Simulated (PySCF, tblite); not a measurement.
# C₄H₉F₃GeO: geometry, infrared bands and NMR shifts

What infrared bands and NMR shifts should C₄H₉F₃GeO (`[CH3][GeH2][CH2]COC(F)(F)F`) show?

Computed with tblite 0.8.0 and PySCF 2.14.0, with density-fitted response routines of our own, on a single molecule in the gas phase. Atoms count from 0, in the outputs and in this text.

### 1 Starting geometry

18 atoms, charge 0, multiplicity 1; geometry from: force field or distance geometry start.

Bonds of the start (Å): C0–Ge1 1.93, Ge1–C2 1.96, C2–C3 1.52, C3–O4 1.41, O4–C5 1.41, C5–F6 1.38, C5–F7 1.39, C5–F8 1.39, C0–H9 1.12, C0–H10 1.11, C0–H11 1.10, Ge1–H12 1.54, Ge1–H13 1.56, C2–H14 1.11, C2–H15 1.10, C3–H16 1.13, C3–H17 1.10.

### 2 Relaxing the molecule with GFN2-xTB

The job: settings as JSON, then the geometry in Å.

```
{"job": {"kind": "relax", "xc": "GFN2-xTB", "basis": "xTB"}, "charge": 0, "multiplicity": 1}
C     -2.557800     0.944100    -0.414800
Ge    -1.940400    -0.863900    -0.126800
C     -0.067400    -1.030300    -0.683400
C      0.823400    -0.124800     0.148000
O      2.160200    -0.297600    -0.263700
C      3.026100     0.521400     0.483900
F      2.989500     0.187500     1.826400
F      2.723900     1.867700     0.333000
F      4.326200     0.322000     0.034700
H     -3.644400     1.011600    -0.139400
H     -2.439100     1.210600    -1.484700
H     -1.987600     1.646700     0.217700
H     -2.810200    -1.849300    -0.931900
H     -2.044000    -1.217700     1.386200
H     -0.006600    -0.727300    -1.754100
H      0.236300    -2.084900    -0.566800
H      0.711400    -0.425800     1.226900
H      0.491500     0.916500     0.024000
```

On the command line:

```
$ OMP_NUM_THREADS=1 python probes_run.py task.json out
```

This one command runs all jobs of the session in turn.

The program printed:

```text
step      E/eV     max force
  0    -907.06773    3.531
  1    -907.46021    1.120
  2    -907.53542    0.924
  3    -907.55054    0.377
  4    -907.56532    0.221
  5    -907.56963    0.192
  6    -907.57390    0.145
  7    -907.57705    0.149
  8    -907.58032    0.144
  9    -907.58218    0.099
 10    -907.58299    0.053
 11    -907.58338    0.052
 12    -907.58380    0.054
 13    -907.58422    0.050
 14    -907.58456    0.051
 15    -907.58480    0.051
 16    -907.58499    0.040
 17    -907.58520    0.039
 18    -907.58546    0.039
 19    -907.58581    0.055
 20    -907.58625    0.059
 21    -907.58675    0.047
 22    -907.58719    0.052
 23    -907.58752    0.034
 24    -907.58775    0.037
 25    -907.58794    0.037
 26    -907.58814    0.044
 27    -907.58837    0.047
 28    -907.58865    0.048
 29    -907.58898    0.050
 30    -907.58930    0.051
 31    -907.58954    0.037
 32    -907.58972    0.034
 33    -907.58990    0.034
 34    -907.59012    0.055
 35    -907.59038    0.055
 36    -907.59063    0.035
 37    -907.59082    0.035
 38    -907.59098    0.035
 39    -907.59111    0.039
 40    -907.59118    0.022
 41    -907.59121    0.009
```

Step by step: (not every step is listed)

```
step  energy from step 0 (eV)  largest force (eV/Å)
   0                   0.0000                3.5308
   1                  -0.3925                1.1196
   2                  -0.4677                0.9236
   3                  -0.4828                0.3774
   4                  -0.4976                0.2206
   5                  -0.5019                0.1915
   6                  -0.5062                0.1449
   7                  -0.5093                0.1492
   8                  -0.5126                0.1443
  10                  -0.5153                0.0532
  12                  -0.5161                0.0544
  14                  -0.5168                0.0512
  16                  -0.5173                0.0396
  18                  -0.5177                0.0388
  20                  -0.5185                0.0591
  22                  -0.5195                0.0522
  24                  -0.5200                0.0367
  26                  -0.5204                0.0443
  28                  -0.5209                0.0481
  30                  -0.5216                0.0514
  32                  -0.5220                0.0335
  34                  -0.5224                0.0549
  36                  -0.5229                0.0352
  37                  -0.5231                0.0349
  38                  -0.5232                0.0354
  39                  -0.5234                0.0389
  40                  -0.5235                0.0219
  41                  -0.5235                0.0093
```

Close pairs (by a distance rule), those that changed most:

```
   bond  before (Å)  after (Å)  change (Å)
  O4–C5       1.407      1.310      -0.097
  C5–F8       1.390      1.327      -0.063
Ge1–H13       1.557      1.504      -0.054
  C3–O4       1.409      1.449      +0.040
Ge1–H12       1.541      1.503      -0.039
  C5–F7       1.388      1.351      -0.037
  C0–H9       1.123      1.086      -0.037
 C0–Ge1       1.932      1.967      +0.035
```

The next job starts from the end point, and lists it.

### 3 Vibrational analysis with GFN2-xTB

The job: settings as JSON, then the geometry in Å.

```
{"job": {"kind": "ir", "xc": "GFN2-xTB", "basis": "xTB"}, "charge": 0, "multiplicity": 1}
C     -2.632623     0.955291    -0.414639
Ge    -1.970189    -0.876447    -0.142998
C     -0.053113    -1.022269    -0.637814
C      0.800147    -0.106632     0.203874
O      2.179318    -0.266074    -0.211752
C      3.048733     0.472361     0.433187
F      3.096797     0.231858     1.760485
F      2.820525     1.800209     0.337016
F      4.270137     0.258618    -0.040055
H     -3.688573     1.027991    -0.170203
H     -2.503413     1.256562    -1.451251
H     -2.092688     1.658228     0.214884
H     -2.741704    -1.856766    -0.980763
H     -2.149950    -1.296923     1.289481
H      0.074630    -0.763720    -1.688969
H      0.295384    -2.046867    -0.515589
H      0.722441    -0.360411     1.266580
H      0.515381     0.941308     0.063556
```

The program printed:

```text
mode    cm-1     km/mol
  1      21.8      0.42
  2      40.9      1.07
  3      63.4      0.55
  4      79.7      0.87
  5     117.4      3.25
  6     133.7      0.57
  7     161.5      0.27
  8     203.1      6.46
  9     256.9     11.16
 10     389.1      3.54
 11     391.0     14.13
 12     414.4     22.07
 13     537.4     17.31
 14     556.0     17.88
 15     568.2      0.68
 16     590.1     45.44
 17     601.7     22.70
 18     631.4     40.04
 19     664.9     80.61
 20     745.8    108.08
 21     800.7    234.35
 22     820.7     73.43
 23     847.6    136.46
 24     856.7     40.48
 25     913.8     30.49
 26     996.7    431.51
 27    1007.0     60.87
 28    1080.5    134.92
 29    1118.4    271.44
 30    1166.2      0.47
 31    1197.1    213.41
 32    1239.8    552.74
 33    1265.5      3.05
 34    1326.8      7.40
 35    1343.7      3.18
 36    1450.8      0.69
 37    1457.0      0.69
 38    1462.0      1.57
 39    1464.9      0.72
 40    1966.1    266.52
 41    2023.6    502.06
 42    2921.5     22.39
 43    2934.0     28.20
 44    2980.3     29.74
 45    2995.2     14.45
 46    3013.9     19.48
 47    3014.6     23.99
 48    3026.5     13.18
```

The strongest bands and the atoms that carry them (share of the mass-weighted mode):

```
cm⁻¹  km/mol                                 atoms
 801   234.3  H9 36 %, C0 14 %, H11 12 %, H12 12 %
 848   136.5                    H13 46 %, H12 45 %
 997   431.5             C5 77 %, F6 11 %, F7 11 %
1118   271.4             C5 51 %, C2 14 %, F8 11 %
1197   213.4  H14 31 %, H15 30 %, C2 17 %, C5 10 %
1240   552.7                      C5 56 %, O4 29 %
1966   266.5                    H13 56 %, H12 43 %
2024   502.1                    H12 56 %, H13 43 %
```

### 4 NMR shieldings: PBE0/pcSseg-1

The job, as its differences from that of step 3:

```diff
@@ -1,2 +1,2 @@
-{"job": {"kind": "ir", "xc": "GFN2-xTB", "basis": "xTB"}, "charge": 0, "multiplicity": 1}
+{"job": {"kind": "nmr", "xc": "PBE0", "basis": "pcSseg-1"}, "charge": 0, "multiplicity": 1}
 C     -2.632623     0.955291    -0.414639
```

Method: GIAO PBE0/pcSseg-1 NMR shielding, non-relativistic, gas phase.

The program printed:

```text
coarse grid: 71464 points
cycle   1  E = -2608.3081728385  dE =  5.581e-01  |g| = 1.343e+00  |ddm| = 3.714e+00
cycle   2  E = -2608.1307253466  dE =  1.774e-01  |g| = 1.709e+00  |ddm| = 1.382e+00
cycle   3  E = -2608.5357503114  dE = -4.050e-01  |g| = 1.141e-01  |ddm| = 8.458e-01
cycle   4  E = -2608.5372800650  dE = -1.530e-03  |g| = 5.542e-02  |ddm| = 7.318e-02
cycle   5  E = -2608.5376132447  dE = -3.332e-04  |g| = 6.871e-03  |ddm| = 2.961e-02
cycle   6  E = -2608.5376210136  dE = -7.769e-06  |g| = 2.557e-03  |ddm| = 6.663e-03
final grid: 152240 points
cycle   7  E = -2608.5376509305  dE =  9.406e-07  |g| = 3.574e-03  |ddm| = 3.706e-03
cycle   8  E = -2608.5376484692  dE =  2.461e-06  |g| = 5.325e-03  |ddm| = 4.662e-03
cycle   9  E = -2608.5376529878  dE = -4.519e-06  |g| = 2.424e-04  |ddm| = 2.799e-03
cycle  10  E = -2608.5376529996  dE = -1.187e-08  |g| = 3.962e-05  |ddm| = 1.990e-04
cycle  11  E = -2608.5376529999  dE = -2.897e-10  |g| = 4.907e-06  |ddm| = 2.591e-05
converged SCF energy = -2608.5376529999

GIAO shielding tensors (ppm)
atom      isotropic    diamagn.    paramagn.     s11        s22        s33       span
  0 C      194.884     250.985     -56.101    189.796    195.919    198.937      9.141
  1 Ge    1483.514    2755.190   -1271.676   1390.058   1480.034   1580.451    190.393
  2 C      171.112     250.735     -79.622    156.565    174.845    181.925     25.360
  3 C      117.208     250.968    -133.760     78.992    102.966    169.664     90.671
  4 O      212.664     399.892    -187.228    175.940    179.166    282.886    106.946
  5 C       56.555     236.615    -180.060     47.035     50.730     71.898     24.864
  6 F      249.149     472.474    -223.324    155.179    226.146    366.122    210.943
  7 F      249.355     474.338    -224.983    155.030    226.543    366.493    211.463
  8 F      247.151     464.718    -217.568    174.321    209.443    357.687    183.365
  9 H       31.357      27.606       3.751     25.743     27.598     40.729     14.986
 10 H       31.457      30.279       1.178     26.379     28.498     39.494     13.116
 11 H       31.393      32.080      -0.687     25.517     29.908     38.754     13.237
 12 H       27.707      28.970      -1.263     20.897     22.348     39.877     18.979
 13 H       27.839      29.752      -1.914     21.329     22.892     39.294     17.966
 14 H       30.292      31.981      -1.689     25.301     29.632     35.942     10.641
 15 H       30.261      31.132      -0.870     24.674     29.388     36.721     12.047
 16 H       27.478      33.525      -6.047     21.001     29.135     32.298     11.297
 17 H       27.499      34.796      -7.298     20.245     28.738     33.513     13.268
```

Wall time 98 s (1 thread of Arm Neoverse N1, shared host); peak memory 0.97 GiB.

The references, computed at this level on geometries of the same kind, shield at (ppm): ¹H TMS 31.72, ¹³C TMS 186.9, ¹⁹F CFCl3 170.9, ¹⁷O H2O 336.1, ⁷³Ge GeMe4 1331. Their shielding less the atom's gives the shift. The references are single molecules in the gas phase, so shifts against H2O, NH3, PH3, H3PO4 or CFCl3 are not on the usual liquid scales and can be off by tens of ppm. Atoms listed in one row are averaged.

| atoms | environment | σ (ppm) | δ (ppm) |
| --- | --- | --- | --- |
| C5 | CF3 carbon | 56.6 | 130.4 |
| C3 | sp3 CH2 bonded to O | 117.2 | 69.7 |
| C2 | sp3 CH2 bonded to Ge | 171.1 | 15.8 |
| C0 | methyl carbon bonded to Ge | 194.9 | -8.0 |
| H16, H17 | hydrogen on an sp3 CH2 bonded to O | 27.49 | 4.23 |
| H12, H13 | hydrogen on a germanium bonded to 2 C | 27.77 | 3.94 |
| H14, H15 | hydrogen on an sp3 CH2 bonded to Ge | 30.28 | 1.44 |
| H9, H10, H11 | hydrogen on a methyl carbon bonded to Ge | 31.40 | 0.31 |
| Ge1 | germanium bonded to 2 C, 2 H | 1484 | -153 |
| O4 | ether oxygen | 212.7 | 123.4 |
| F6, F7, F8 | fluorine of an OCF3 group | 248.6 | -77.6 |

Charges from the same density, by scheme (e):

```
     atoms  Mulliken    IAO  Hirshfeld  ESP fit
        C0     -0.55  -0.68      -0.20    -0.56
       Ge1      0.36   0.64       0.36     0.48
        C2     -0.49  -0.50      -0.15    -0.42
        C3      0.04  -0.06       0.00     0.40
        O4     -0.47  -0.36      -0.13    -0.41
        C5      0.94   0.95       0.31     0.63
F6, F7, F8     -0.27  -0.29      -0.11    -0.20
```

Mayer bond orders: C0–Ge1 1.00, Ge1–C2 0.92, C2–C3 1.04, C3–O4 0.81, O4–C5 1.16, C5–F6 0.99, C5–F7 0.98, C5–F8 1.06.

Orbitals, density, ELF and potential are computed afterwards from the orbital file.

Frontier orbitals at PBE0/pcSseg-1, with the share of their density that lies nearest to each atom:

```csv
orbital,energy (eV),lies on
HOMO,-9.08,C2 28 %; C0 22 %; Ge1 19 %
LUMO,0.85,"H10, H11, H17 about 13 % each; H9, H12 about 9 % each; H13, H16 about 7 % each"
```

ELF in a plane through or near 8 of the atoms.

Ten even steps from ' ' (0.00) to '@' (1.00):
```
                                                        
                                                        
                                                        
                        --**==      ..==--              
                      ..@@@@@@--    **@@@@##            
                        @@@@@@**..::@@@@@@@@==          
                --++..  **@@@@**----%%@@@@@@++          
        ::--    ++%%++..==**--%%--::::++@@%%::          
      ..++**::..**%%##==##@@++%%::****..==..            
      ::##%%++--####%%**--%%++**::--::::::              
      --##****::..**--++##%%..  --**%%%%==--..          
      ..==::::==++::  **@@@@==  ::**++--%%@@%%::        
            ::####++  ==@@@@==  ==##----@@@@@@++        
          ..##%%**%%::  @@@@    @@@@@@**%%@@@@--        
          ..++%%%%**..  ::..    @@@@%%====**==          
            ..::::..            ++##++..                
                                  ..                    
                                                        
                                                        
                                                        
```
The map spans 13.7 Å across and 9.4 Å up, centred on the molecule. Atoms in the plane (x, y in Å): C0 (2.6, -1.1), C3 (-0.8, 0.1), C5 (-3.1, -0.3), F7 (-2.9, -1.6), H9 (3.6, -1.3), H12 (2.9, 1.8), H15 (-0.1, 2.1), H17 (-0.6, -0.9).

On the surface of density 0.002 e/bohr³ the electrostatic potential runs from -0.79 V near O4 to 1.21 V near H17.

### 5 Summary of results

| quantity | value |
| --- | --- |
| strongest single infrared mode (GFN2-xTB) | 1240 cm⁻¹, 553 km/mol |
| zero-point energy (GFN2-xTB) | 77.0 kcal/mol |
| ¹³C shifts against TMS (PBE0/pcSseg-1) | 130.4, 69.7, 15.8, -8.0 ppm |
| ¹H shifts against TMS (PBE0/pcSseg-1, means over atoms taken as alike) | 4.23, 3.94, 1.44, 0.31 ppm |
| ⁷³Ge shifts against GeMe4 (PBE0/pcSseg-1) | -153 ppm |
| ¹⁷O shifts against H2O (PBE0/pcSseg-1) | 123.4 ppm |
| ¹⁹F shifts against CFCl3 (PBE0/pcSseg-1, means over atoms taken as alike) | -77.6 ppm |
| surface potential, least and greatest | -0.79 V and 1.21 V |

In words: The optimisation took 41 steps and gained 0.523 eV; among the close pairs (by a distance rule), O4–C5 changed most, from 1.407 to 1.310 Å. No mode is imaginary among the 48: a minimum at this level. The strongest single mode, at 1240 cm⁻¹, moves mainly C5 and O4. GFN2-xTB is a fitted tight-binding method: band positions and strengths are rough. Its intensities can rank the bands wrongly. H16, H17 (mean) (hydrogen on an sp3 CH2 bonded to O) lies farthest downfield among hydrogen, at 4.23 ppm; its carbon carries O, hence the downfield position. At PBE0/pcSseg-1: Shielding is most anisotropic at F6, F7, F8 (span 202 ppm, paramagnetic term -222 ppm). Spin-orbit coupling is left out, which matters for shieldings and couplings at and beside the heavy atoms.
